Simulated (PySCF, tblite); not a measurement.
# CH9AsOSi2: geometry, infrared bands and NMR shifts

What infrared bands and NMR shifts should CH9AsOSi2 (`[SiH3]O[SiH2]C[AsH2]`) show?

The runs use tblite 0.8.0 and PySCF 2.14.0, with density-fitted response routines of our own; the level of theory stands in each step. All values are computed, except where a source is named. Atoms count from 0, in the outputs and in this text.

## (1) The starting structure

14 atoms, charge 0, multiplicity 1; geometry from: force field or distance geometry start.

Bonds of the start (Å): Si0–O1 1.71, O1–Si2 1.72, Si2–C3 1.84, C3–As4 1.94, Si0–H5 1.47, Si0–H6 1.46, Si0–H7 1.49, Si2–H8 1.48, Si2–H9 1.47, C3–H10 1.12, C3–H11 1.11, As4–H12 1.55, As4–H13 1.54.

## (2) Geometry optimisation with GFN2-xTB

What the job is given:

```
{"job": {"kind": "relax", "xc": "GFN2-xTB", "basis": "xTB"}, "charge": 0, "multiplicity": 1}
Si    -2.383500     0.936400    -0.037100
O     -0.717200     1.089900     0.321400
Si    -0.123400    -0.381000     0.990700
C      1.300100    -1.092700     0.058600
As     2.830300     0.082400    -0.104100
H     -3.066900     0.407000     1.155500
H     -2.569300     0.038400    -1.174500
H     -2.943700     2.284700    -0.310700
H     -1.240700    -1.351300     0.870900
H      0.121400    -0.189600     2.427800
H      1.623100    -2.011400     0.606000
H      0.904400    -1.423600    -0.929600
H      2.515400     1.455300    -0.749700
H      3.749500     0.155000     1.132600
```

Command:

```sh
$ OMP_NUM_THREADS=1 python probes_run.py task.json out
```

One launch serves the whole session: the jobs run in the order shown.

Log:

```text
step      E/eV     max force
  0    -452.88416    4.182
  1    -453.33548    3.372
  2    -453.94204    2.266
  3    -454.07906    1.175
  4    -454.27974    1.016
  5    -454.37374    0.882
  6    -454.45474    0.815
  7    -454.49059    0.451
  8    -454.51135    0.413
  9    -454.52583    0.458
 10    -454.55871    0.548
 11    -454.58564    0.473
 12    -454.61371    0.430
 13    -454.64239    0.601
 14    -454.67411    0.681
 15    -454.70447    0.662
 16    -454.72892    0.512
 17    -454.74647    0.344
 18    -454.76007    0.372
 19    -454.77334    0.373
 20    -454.78804    0.331
 21    -454.80464    0.422
 22    -454.82159    0.491
 23    -454.83632    0.415
 24    -454.84890    0.321
 25    -454.85841    0.220
 26    -454.86506    0.254
 27    -454.86904    0.344
 28    -454.87488    0.210
 29    -454.87917    0.125
 30    -454.88146    0.118
 31    -454.88253    0.084
 32    -454.88331    0.065
 33    -454.88434    0.083
 34    -454.88611    0.170
 35    -454.88849    0.208
 36    -454.89045    0.147
 37    -454.89134    0.066
 38    -454.89192    0.062
 39    -454.89267    0.085
 40    -454.89373    0.117
 41    -454.89497    0.100
 42    -454.89596    0.089
 43    -454.89652    0.058
 44    -454.89680    0.041
 45    -454.89701    0.036
 46    -454.89721    0.035
 47    -454.89743    0.042
 48    -454.89765    0.032
 49    -454.89780    0.026
 50    -454.89788    0.022
 51    -454.89792    0.019
 52    -454.89799    0.023
 53    -454.89813    0.038
 54    -454.89835    0.049
 55    -454.89863    0.048
 56    -454.89890    0.043
 57    -454.89918    0.044
 58    -454.89955    0.050
 59    -454.90016    0.087
 60    -454.90112    0.122
 61    -454.90231    0.123
 62    -454.90346    0.086
 63    -454.90460    0.099
 64    -454.90207    0.344
 65    -454.90640    0.110
 66    -454.90744    0.099
 67    -454.90821    0.368
 68    -454.91179    0.088
 69    -454.91330    0.082
 70    -454.90716    0.459
 71    -454.91513    0.078
 72    -454.91613    0.075
 73    -454.91567    0.264
 74    -454.91858    0.070
 75    -454.91943    0.069
 76    -454.92137    0.086
 77    -454.92225    0.068
 78    -454.92316    0.083
 79    -454.92379    0.086
 80    -454.92466    0.055
 81    -454.92512    0.054
 82    -454.92552    0.067
 83    -454.92593    0.070
 84    -454.92667    0.097
 85    -454.92800    0.100
 86    -454.92969    0.101
 87    -454.93130    0.084
 88    -454.93217    0.056
 89    -454.93258    0.058
 90    -454.93300    0.062
 91    -454.93380    0.062
 92    -454.93511    0.092
 93    -454.93679    0.114
 94    -454.93858    0.101
 95    -454.94014    0.059
 96    -454.94067    0.049
 97    -454.94111    0.056
 98    -454.94205    0.076
 99    -454.94308    0.087
100    -454.94435    0.092
101    -454.94534    0.068
102    -454.94602    0.055
103    -454.94655    0.061
104    -454.94726    0.071
105    -454.94828    0.112
106    -454.94952    0.081
107    -454.95035    0.056
108    -454.95064    0.043
109    -454.95083    0.034
110    -454.95111    0.033
111    -454.95152    0.040
112    -454.95187    0.048
113    -454.95217    0.038
114    -454.95234    0.022
115    -454.95243    0.019
116    -454.95250    0.019
117    -454.95254    0.015
118    -454.95258    0.014
119    -454.95261    0.012
120    -454.95264    0.013
121    -454.95266    0.014
122    -454.95269    0.013
123    -454.95273    0.013
124    -454.95278    0.013
125    -454.95283    0.015
126    -454.95286    0.014
127    -454.95289    0.014
128    -454.95293    0.017
129    -454.95303    0.025
130    -454.95321    0.040
131    -454.95343    0.045
132    -454.95361    0.028
133    -454.95369    0.018
134    -454.95373    0.018
135    -454.95377    0.023
136    -454.95384    0.031
137    -454.95392    0.028
138    -454.95401    0.028
139    -454.95410    0.022
140    -454.95418    0.028
141    -454.95425    0.031
142    -454.95430    0.025
143    -454.95435    0.018
144    -454.95441    0.017
145    -454.95447    0.021
146    -454.95453    0.024
147    -454.95461    0.021
148    -454.95472    0.026
149    -454.95490    0.046
150    -454.95523    0.068
151    -454.95571    0.079
152    -454.95641    0.084
153    -454.95692    0.100
154    -454.95833    0.098
155    -454.95982    0.118
156    -454.96221    0.137
157    -454.96201    0.104
158    -454.96353    0.053
159    -454.96375    0.095
160    -454.96409    0.065
161    -454.96460    0.037
162    -454.96505    0.043
163    -454.96553    0.034
164    -454.96574    0.047
165    -454.96600    0.045
166    -454.96621    0.033
167    -454.96650    0.033
168    -454.96658    0.030
169    -454.96665    0.021
170    -454.96669    0.013
171    -454.96673    0.014
172    -454.96677    0.014
173    -454.96679    0.009
```

Step by step: (not every step is listed)

```tsv
step	energy from step 0 (eV)	largest force (eV/Å)
0	0.0000	4.1822
1	-0.4513	3.3720
2	-1.0579	2.2661
3	-1.1949	1.1746
4	-1.3956	1.0161
5	-1.4896	0.8821
6	-1.5706	0.8150
7	-1.6064	0.4507
8	-1.6272	0.4135
24	-1.9647	0.3213
40	-2.0096	0.1166
56	-2.0147	0.0431
72	-2.0320	0.0754
88	-2.0480	0.0560
104	-2.0631	0.0707
120	-2.0685	0.0129
136	-2.0697	0.0307
152	-2.0722	0.0842
168	-2.0824	0.0300
169	-2.0825	0.0210
170	-2.0825	0.0130
171	-2.0826	0.0139
172	-2.0826	0.0136
173	-2.0826	0.0094
```

Distances of close pairs at the start and the end, largest changes first:

```tsv
bond	before (Å)	after (Å)	change (Å)
O1–Si2	1.722	1.620	-0.102
Si0–O1	1.711	1.620	-0.091
Si2–C3	1.844	1.898	+0.054
As4–H12	1.549	1.500	-0.049
C3–As4	1.936	1.980	+0.044
As4–H13	1.543	1.505	-0.037
C3–H10	1.117	1.093	-0.024
Si0–H7	1.485	1.464	-0.022
```

The final coordinates are the input of the step that follows.

## (3) Harmonic vibrations with GFN2-xTB

What the job is given:

```
{"job": {"kind": "ir", "xc": "GFN2-xTB", "basis": "xTB"}, "charge": 0, "multiplicity": 1}
Si    -1.961313     1.098265    -0.108568
O     -1.274616     0.011641     0.877184
Si    -0.027001    -0.881786     1.396482
C      1.202071    -1.177894    -0.019803
As     2.214357     0.402404    -0.650038
H     -3.385615     0.976397     0.185385
H     -1.644080     0.736190    -1.493421
H     -1.420852     2.416007     0.228904
H     -0.642722    -2.139466     1.826056
H      0.602757    -0.141470     2.493332
H      1.941094    -1.926330     0.278437
H      0.681660    -1.594409    -0.886775
H      1.069834     1.370907    -0.591344
H      2.643748     0.849071     0.722027
```

Log:

```text
mode    cm-1     km/mol
  1      47.9      0.36
  2      66.7      0.21
  3      70.1      3.07
  4     105.6      0.96
  5     133.1      0.75
  6     154.6      0.72
  7     243.6      8.40
  8     447.9      8.27
  9     537.0     35.22
 10     566.3     79.92
 11     582.1      9.11
 12     598.2     35.55
 13     608.9     66.00
 14     620.8     66.28
 15     725.7    157.86
 16     738.1     17.02
 17     765.0    100.50
 18     772.4    184.42
 19     780.9    100.64
 20     787.5    521.34
 21     805.3    479.86
 22     833.5    119.98
 23    1009.9    141.26
 24    1038.6      2.06
 25    1088.6    514.67
 26    1140.4     67.74
 27    1438.6      1.42
 28    1903.6    712.55
 29    1940.7    689.83
 30    2216.2    187.77
 31    2224.6    447.35
 32    2243.6    196.03
 33    2246.5    415.41
 34    2288.9    268.58
 35    2925.1     59.64
 36    2941.1     37.18
```

The strongest bands and the atoms that carry them (share of the mass-weighted mode):

```tsv
cm⁻¹	km/mol	atoms
788	521.3	H7 27 %, H6 22 %, C3 11 %, Si2 11 %
805	479.9	H13 18 %, H12 14 %, C3 12 %
1089	514.7	O1 78 %
1904	712.5	H13 98 %
1941	689.8	H12 98 %
2225	447.4	H9 68 %, H8 15 %, H6 13 %
2246	415.4	H7 83 %
2289	268.6	H5 95 %
```

## (4) Nuclear shieldings: PBE0/pcSseg-1

Same as in step 3 but for these lines:

```diff
@@ -1,2 +1,2 @@
-{"job": {"kind": "ir", "xc": "GFN2-xTB", "basis": "xTB"}, "charge": 0, "multiplicity": 1}
+{"job": {"kind": "nmr", "xc": "PBE0", "basis": "pcSseg-1"}, "charge": 0, "multiplicity": 1}
 Si    -1.961313     1.098265    -0.108568
```

With the program's defaults for keys left out, this is: GIAO PBE0/pcSseg-1 NMR shielding, non-relativistic, gas phase.

Log:

```text
coarse grid: 52768 points
cycle   1  E = -2932.6181502983  dE = -5.605e-01  |g| = 1.030e+00  |ddm| = 3.440e+00
cycle   2  E = -2932.4163735054  dE =  2.018e-01  |g| = 1.369e+00  |ddm| = 1.715e+00
cycle   3  E = -2932.7330397561  dE = -3.167e-01  |g| = 2.395e-01  |ddm| = 1.351e+00
cycle   4  E = -2932.7422971012  dE = -9.257e-03  |g| = 5.901e-02  |ddm| = 1.863e-01
cycle   5  E = -2932.7426756765  dE = -3.786e-04  |g| = 1.927e-02  |ddm| = 5.757e-02
cycle   6  E = -2932.7427748331  dE = -9.916e-05  |g| = 3.850e-03  |ddm| = 2.182e-02
cycle   7  E = -2932.7427778651  dE = -3.032e-06  |g| = 9.200e-04  |ddm| = 3.928e-03
final grid: 107696 points
cycle   8  E = -2932.7427484947  dE = -8.266e-08  |g| = 1.080e-03  |ddm| = 2.679e-03
cycle   9  E = -2932.7427484613  dE =  3.340e-08  |g| = 1.266e-03  |ddm| = 2.316e-03
cycle  10  E = -2932.7427486678  dE = -2.066e-07  |g| = 6.904e-05  |ddm| = 1.101e-03
cycle  11  E = -2932.7427486691  dE = -1.245e-09  |g| = 2.700e-05  |ddm| = 1.056e-04
cycle  12  E = -2932.7427486692  dE = -1.664e-10  |g| = 2.493e-06  |ddm| = 2.239e-05
converged SCF energy = -2932.7427486692

GIAO shielding tensors (ppm)
atom      isotropic    diamagn.    paramagn.     s11        s22        s33       span
  0 Si     392.557     879.535    -486.978    353.914    364.286    459.471    105.557
  1 O      330.425     400.097     -69.672    250.448    355.025    385.801    135.352
  2 Si     365.512     879.517    -514.004    331.943    367.899    396.695     64.752
  3 C      188.116     255.780     -67.664    173.487    189.919    200.942     27.455
  4 As    1728.359    2875.846   -1147.488   1549.320   1709.237   1926.519    377.200
  5 H       26.555      28.470      -1.915     22.701     24.683     32.281      9.580
  6 H       26.585      30.837      -4.252     22.891     26.021     30.843      7.952
  7 H       26.418      29.730      -3.313     23.172     25.095     30.986      7.814
  8 H       26.269      28.806      -2.537     22.220     24.579     32.009      9.789
  9 H       26.692      29.756      -3.064     23.262     25.176     31.639      8.377
 10 H       31.664      30.177       1.487     25.206     29.161     40.626     15.420
 11 H       31.147      32.644      -1.498     26.384     28.220     38.835     12.451
 12 H       28.568      31.670      -3.102     20.794     25.493     39.417     18.623
 13 H       28.689      30.089      -1.399     22.044     24.173     39.851     17.807
```

Run time: 40 s. Hardware: 1 thread of Arm Neoverse N1, shared host; peak memory 0.72 GiB.

Shifts follow as δ = σ(reference) − σ, with reference shieldings (ppm) from runs at the same level and on the same kind of geometry: 1H TMS 31.72, 13C TMS 186.9, 29Si TMS 349.2, 17O H2O 336.1, 75As AsH3 1989. The references are single molecules in the gas phase, so shifts against H2O, NH3, PH3, H3PO4 or CFCl3 are not on the usual liquid scales and can be off by tens of ppm. Shifts against hydride references such as AlH4− lie on their own scale. Atoms listed in one row are averaged.

```tsv
atoms	environment	σ (ppm)	δ (ppm)
C3	sp3 CH2 bonded to As and Si	188.1	-1.2
H8, H9	hydrogen on a silicon bonded to C, O	26.48	5.24
H5, H6, H7	hydrogen on a silicon bonded to O	26.52	5.20
H12, H13	hydrogen on an arsenic bonded to C	28.63	3.09
H10, H11	hydrogen on an sp3 CH2 bonded to As and Si	31.41	0.31
Si2	silicon bonded to C, O, 2 H	365.5	-16.4
Si0	silicon bonded to O, 3 H	392.6	-43.4
O1	oxygen bonded to 2 Si	330.4	5.7
As4	arsenic bonded to C, 2 H	1728	260
```

The run also stored atomic charges by several schemes (e):

```tsv
atoms	Mulliken	IAO	Hirshfeld	ESP fit
Si0	0.71	0.88	0.39	0.51
O1	-0.73	-0.89	-0.30	-0.39
Si2	0.93	1.02	0.40	0.50
C3	-0.71	-0.75	-0.22	-0.27
As4	-0.01	0.24	0.14	-0.17
```

Mayer bond orders: Si0–O1 0.92, O1–Si2 0.94, Si2–C3 0.87, C3–As4 1.01.

## (5) What came out

```
                                                              quantity                       value
                             strongest single infrared mode (GFN2-xTB)       1904 cm⁻¹, 713 km/mol
                                          zero-point energy (GFN2-xTB)               53.8 kcal/mol
                                13C shifts against TMS (PBE0/pcSseg-1)                    -1.2 ppm
1H shifts against TMS (PBE0/pcSseg-1, means over atoms taken as alike)  5.24, 5.20, 3.09, 0.31 ppm
                               29Si shifts against TMS (PBE0/pcSseg-1)            -16.4, -43.4 ppm
                                17O shifts against H2O (PBE0/pcSseg-1)                     5.7 ppm
                              75As shifts against AsH3 (PBE0/pcSseg-1)                     260 ppm
```

In words: Relaxing lowered the energy by 2.083 eV in 173 steps; the close pair that moved most is O1–Si2, from 1.722 to 1.620 Å. No mode is imaginary among the 36: a minimum at this level. The strongest single mode, at 1904 cm⁻¹, moves mainly H13. GFN2-xTB is a fitted tight-binding method: band positions and strengths are rough. Its intensities can rank the bands wrongly. At PBE0/pcSseg-1: The largest span, 377 ppm, is at As4, where the paramagnetic term is -1147 ppm. Spin-orbit coupling is left out, which matters for shieldings and couplings at and beside the heavy atoms.
